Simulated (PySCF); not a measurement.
# Cl5FeHS (-3): ligand-field states, spin distribution

What do calculations give for the ligand-field states, spin distribution of Cl5FeHS (-3) (`[SH][Fe-3]([Cl])([Cl])([Cl])([Cl])[Cl]`)?

Computed with PySCF 2.14.0 and routines of our own; the level stands in each step. Atoms count from 0.

## 1. The starting structure

8 atoms, charge -3, states of the metal's open shell are computed; geometry from: GFN2-xTB.

## 2. Ligand-field states: state-averaged CASSCF in water

What the job is given:

```
{"job": {"kind": "lf", "basis": {"metal": "x2c-TZVPall", "ligand": "x2c-SVPall"}, "nevpt": true, "tol": 5, "solvent": "water"}, "charge": -3, "metal": "Fe", "open_shell": "d5"}
Fe     0.000000     0.000000     0.000000
S      2.928350    -0.261333    -0.003937
H      2.332494    -1.449116     0.002271
Cl    -2.315195    -0.144241    -0.001546
Cl     0.216161     2.319839    -0.003096
Cl     0.337021    -2.800405    -0.004223
Cl     0.272017    -0.213040     2.483613
Cl     0.274211    -0.213857    -2.487993
```

Method: state-averaged CASSCF of the metal d shell, SC-NEVPT2 on the averaged canonical orbitals, state-interaction spin-orbit coupling.

Run with:

```
$ OMP_NUM_THREADS=1 python lf_run.py task.json out
```

The driver reads the jobs from task.json and runs them one after another.

Log:

```text
basis functions 161, electrons 131, active (5e, 5o)
stage 1: DIIS on the effective Fock matrix, level shift 0.30
cycle   1  E = -3966.1473361605  dE = -3.966e+03  max|g| = 4.119e+00
cycle   2  E = -3972.5001643017  dE = -6.353e+00  max|g| = 1.756e+00
cycle   3  E = -3974.2377209183  dE = -1.738e+00  max|g| = 1.123e+00
cycle   4  E = -3973.2909099592  dE =  9.468e-01  max|g| = 8.209e-01
cycle   5  E = -3972.3259226413  dE =  9.650e-01  max|g| = 1.438e+00
cycle   6  E = -3970.9556143141  dE =  1.370e+00  max|g| = 1.657e+00
cycle   7  E = -3969.6163661604  dE =  1.339e+00  max|g| = 1.871e+00
cycle   8  E = -3969.2077588416  dE =  4.086e-01  max|g| = 1.971e+00
cycle   9  E = -3969.0349158598  dE =  1.728e-01  max|g| = 2.001e+00
cycle  10  E = -3968.9581004460  dE =  7.682e-02  max|g| = 2.018e+00
cycle  11  E = -3968.9096131799  dE =  4.849e-02  max|g| = 2.028e+00
cycle  12  E = -3969.0268480864  dE = -1.172e-01  max|g| = 2.003e+00
cycle  13  E = -3969.5413540320  dE = -5.145e-01  max|g| = 1.870e+00
cycle  14  E = -3971.3056756282  dE = -1.764e+00  max|g| = 1.422e+00
cycle  15  E = -3973.5498303758  dE = -2.244e+00  max|g| = 4.591e-01
stage 2: quasi-Newton rotations from the point of smallest gradient
cycle  17  E = -3973.9844683007  dE = -4.346e-01  max|g| = 4.514e-01
cycle  18  E = -3974.2412405257  dE = -2.568e-01  max|g| = 4.019e-01
cycle  21  E = -3974.3567663726  dE = -1.155e-01  max|g| = 1.279e-01
cycle  22  E = -3974.4841520388  dE = -1.274e-01  max|g| = 1.653e-01
cycle  23  E = -3974.5301072238  dE = -4.596e-02  max|g| = 1.290e-01
cycle  24  E = -3974.5394041900  dE = -9.297e-03  max|g| = 2.405e-02
cycle  25  E = -3974.5409528178  dE = -1.549e-03  max|g| = 2.117e-02
cycle  26  E = -3974.5420376406  dE = -1.085e-03  max|g| = 6.782e-03
cycle  27  E = -3974.5421973684  dE = -1.597e-04  max|g| = 5.796e-03
cycle  28  E = -3974.5422430361  dE = -4.567e-05  max|g| = 2.272e-03
cycle  29  E = -3974.5422523894  dE = -9.353e-06  max|g| = 6.434e-04
cycle  30  E = -3974.5422535735  dE = -1.184e-06  max|g| = 1.713e-04
cycle  31  E = -3974.5422538041  dE = -2.306e-07  max|g| = 1.508e-04
cycle  32  E = -3974.5422538361  dE = -3.205e-08  max|g| = 5.852e-05
cycle  33  E = -3974.5422538402  dE = -4.043e-09  max|g| = 2.526e-05
cycle  34  E = -3974.5422538411  dE = -9.168e-10  max|g| = 1.936e-05
cycle  35  E = -3974.5422538412  dE = -1.255e-10  max|g| = 5.573e-06
converged average energy = -3974.5422538412

 mult deg   label        CASSCF/cm-1   NEVPT2/cm-1
   6   1   6A1g                0.0           0.0
   4   1   4T1g            27717.1       19488.0
   4   1   4T1g            27887.1       19978.7
   4   1   4T1g            28052.3       20558.8
   2   1   2T2g            39393.5       25880.1
   4   1   4T2g            31430.9       26185.2
   2   1   2T2g            39699.7       26453.8
   2   1   2T2g            39921.4       27051.9
   4   1   4T2g            31812.2       27331.5
   4   1   4T2g            31652.6       27746.9
   4   1   4A1g            31285.9       27762.7
   4   1   4Eg             31909.3       29195.7
   4   1   4Eg             31878.6       29256.6
   4   1   4T2g            39062.0       32696.5
   4   1   4T2g            39086.5       33263.6
   4   1   4T2g            39503.7       33428.6
   2   1   2T1g            42256.7       34625.1
   4   1   4Eg             39777.0       34863.5
   2   1   2T1g            42383.9       34959.6
   4   1   4Eg             39544.7       35115.7
   2   1   2T1g            42418.6       35195.5
   2   1   2A2g            42937.9       35462.5
   2   1   2T2g            43979.7       37101.1
   2   1   2T2g            44210.5       37554.3
   2   1   2T2g            44379.9       38062.5
   4   1   4T1g            41361.8       40432.3
   2   1   2Eg             45354.8       40610.0
   4   1   4T1g            41594.0       40776.7
   2   1   2Eg             45375.1       40870.0
   4   1   4T1g            41896.6       41554.0
   2   1   2A1g            45111.7       41894.3
   2   1   2Eg             50242.1       42128.8
   2   1   2T1g            51543.9       42877.1
   2   1   2T2g            48771.0       42929.8
   2   1   2Eg             50558.9       42937.9
   2   1   2T2g            48634.8       42940.8
   2   1   2T2g            48858.2       43130.8
   4   1   4A2g            51097.5       43690.8
   2   1   2T1g            51909.0       43936.4
   2   1   2T1g            51957.4       44078.8
   2   1   2T2g            53844.2       46643.1
   2   1   2T2g            53864.0       46951.6
   2   1   2T2g            54327.4       47644.2
   2   1   2T1g            55538.6       49614.9
   2   1   2A1g            57226.8       49917.5
   2   1   2T1g            55819.9       49996.0
   4   1   4T1g            56067.6       50011.1
   4   1   4T1g            56051.4       50047.7
   2   1   2Eg             56194.5       50076.0
   2   1   2Eg             56525.7       50081.2
   2   1   2T1g            55626.3       50087.1
   4   1   4T1g            56008.7       50239.8
   2   1   2A2g            56021.3       52063.3
   4   1   4T2g            56248.8       52212.8
   2   1   2T2g            59686.4       52580.9
   2   1   2T1g            57566.4       52801.1
   2   1   2T2g            59475.2       52809.0
   4   1   4T2g            56537.7       52822.4
   2   1   2T2g            59433.4       53221.7
   4   1   4T2g            56649.4       53240.8

spin-orbit levels / cm-1
      0.00  x2  6A1g 1.00
      0.11  x2  6A1g 1.00
      0.27  x2  6A1g 1.00
  19465.60  x2  4T1g 0.98
  19482.92  x2  4T1g 0.99
  19959.99  x2  4T1g 0.99
  19987.81  x2  4T1g 0.98
  20540.53  x2  4T1g 0.99
  20563.53  x2  4T1g 0.99
  25764.81  x2  2T2g 0.79 2T2g 0.09 4T2g 0.07
  26100.29  x2  4T2g 0.83 2T2g 0.14
  26209.68  x2  4T2g 0.92 2T2g 0.06
  26595.53  x2  2T2g 0.67 4T2g 0.16 2T2g 0.11
  27030.06  x2  2T2g 0.68 4T2g 0.21 2T2g 0.04
  27347.51  x2  4T2g 0.97
  27417.24  x2  4T2g 0.78 2T2g 0.18
  27734.75  x2  4T2g 0.56 4A1g 0.42
  27747.83  x2  4T2g 0.70 4A1g 0.29
  27776.78  x2  4A1g 0.70 4T2g 0.28
  27807.07  x2  4A1g 0.54 4T2g 0.40 2T2g 0.04
  29187.85  x2  4Eg 0.99
  29191.50  x2  4Eg 0.99
  29244.93  x2  4Eg 0.98
  29258.49  x2  4Eg 0.99
  32596.48  x2  4T2g 0.89 4T2g 0.09
  32654.02  x2  4T2g 0.94
  33205.32  x2  4T2g 0.74 4T2g 0.24
  33298.45  x2  4T2g 0.83 4T2g 0.08 4T2g 0.08
  33441.44  x2  4T2g 0.91 4T2g 0.06
  33493.02  x2  4T2g 0.69 4T2g 0.23 4T2g 0.06
```

Run time: 27 s. Hardware: 1 thread of Arm Neoverse V1, shared host; peak memory 0.41 GiB.

Key values:

| quantity | value |
| --- | --- |
| spin-orbit constant ζ | 417 cm⁻¹ |

Powder susceptibility:

| T (K) | χT (cm³ K/mol) | μ(eff) |
| --- | --- | --- |
| 2 | 4.383 | 5.92 |
| 5 | 4.385 | 5.92 |
| 10 | 4.385 | 5.92 |
| 20 | 4.385 | 5.92 |
| 30 | 4.385 | 5.92 |
| 50 | 4.385 | 5.92 |
| 75 | 4.385 | 5.92 |
| 100 | 4.385 | 5.92 |
| 150 | 4.385 | 5.92 |
| 200 | 4.385 | 5.92 |
| 250 | 4.385 | 5.92 |
| 300 | 4.385 | 5.92 |

(Continued in part 2 of 2.)
